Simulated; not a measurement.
# TiH₂ (singlet): inputs that go wrong at angle H2–Ti1–H3 = 71.6°

2 inputs are run for TiH₂ (singlet) as typed; the log has to tell whether the result can be used and what must change.

The runs use an electronic-structure code, Gaussian basis; the settings change from run to run.

23 further runs of the same task are left out: 10 for a known fault of the program, 10 that didn't finish, 3 set aside as unsound or not needed.

## (1) The system

The geometry derives from a PBE0/def2-TZVP stationary point (not a proven minimum). One angle is set to the value named; bond lengths are kept.

3 atoms, charge 0, spin multiplicity 1.

Atoms are counted from 1 here; the program's logs count them from 0.

Bond lengths: Ti1–H2 1.847 Å, Ti1–H3 1.847 Å. Angles: H2–Ti1–H3 71.6°.

Coordinates:

```xyz
3

Ti   -0.06055    0.00000    0.00000
H     1.43781    0.00000   -1.08065
H     1.43781    0.00000    1.08065
```

## (2) Input 1

Input file in.yaml:

```yaml
crystal:
  periodic: [false, false, false]
  atoms:
    - {symbol: Ti, position_ang: [-0.060552, 0.000000, 0.000000]}
    - {symbol: H, position_ang: [1.437807, 0.000000, -1.080651]}
    - {symbol: H, position_ang: [1.437807, 0.000000, 1.080651]}
basis:
  gaussian: {orbitals: def2-mTZVP}
magnetization: {spin_polarized: false}
correlation: {method: sc_nevpt2, electrons: all}
scf: {lower_state_search: full}
```

The run is started by

```sh
> dft run in.yaml --threads 1 --pin off --events-out ev --progress --plain --max-ram 2393MiB
```

Output:

```text
Error: this correlation method needs an active space: name one as the reference
```

Run time: 0.03 s. Hardware: 1 thread of Arm Neoverse V2, shared host.

Diagnosis: The run was refused. This method needs an active space and has none. Cure: add an active_space block.

## (3) Input 2

Input file in.yaml:

```yaml
crystal:
  periodic: [false, false, false]
  atoms:
    - {symbol: Ti, position_ang: [-0.060552, 0.000000, 0.000000]}
    - {symbol: H, position_ang: [1.437807, 0.000000, -1.080651]}
    - {symbol: H, position_ang: [1.437807, 0.000000, 1.080651]}
basis:
  gaussian: {orbitals: def2-SVP}
magnetization: {spin_polarized: false}
correlation: {method: sc_nevpt2, electrons: outside_noble_gas}
scf: {lower_state_search: full}
```

The command is unchanged.

Output:

```text
Error: this correlation method needs an active space: name one as the reference
```

Wall time 0.03 s (1 thread of Arm Neoverse V2, shared host).

What is wrong: The run was refused. This method needs an active space and has none. Fix: add an active_space block.

## (4) Summary

```tsv
input	level	ended	cause	time
1	'sc_nevpt2'/def2-mTZVP	refused	this method needs an active space and has none	0.03 s
2	'sc_nevpt2'/def2-SVP	refused	this method needs an active space and has none	0.03 s
```

2 refused.
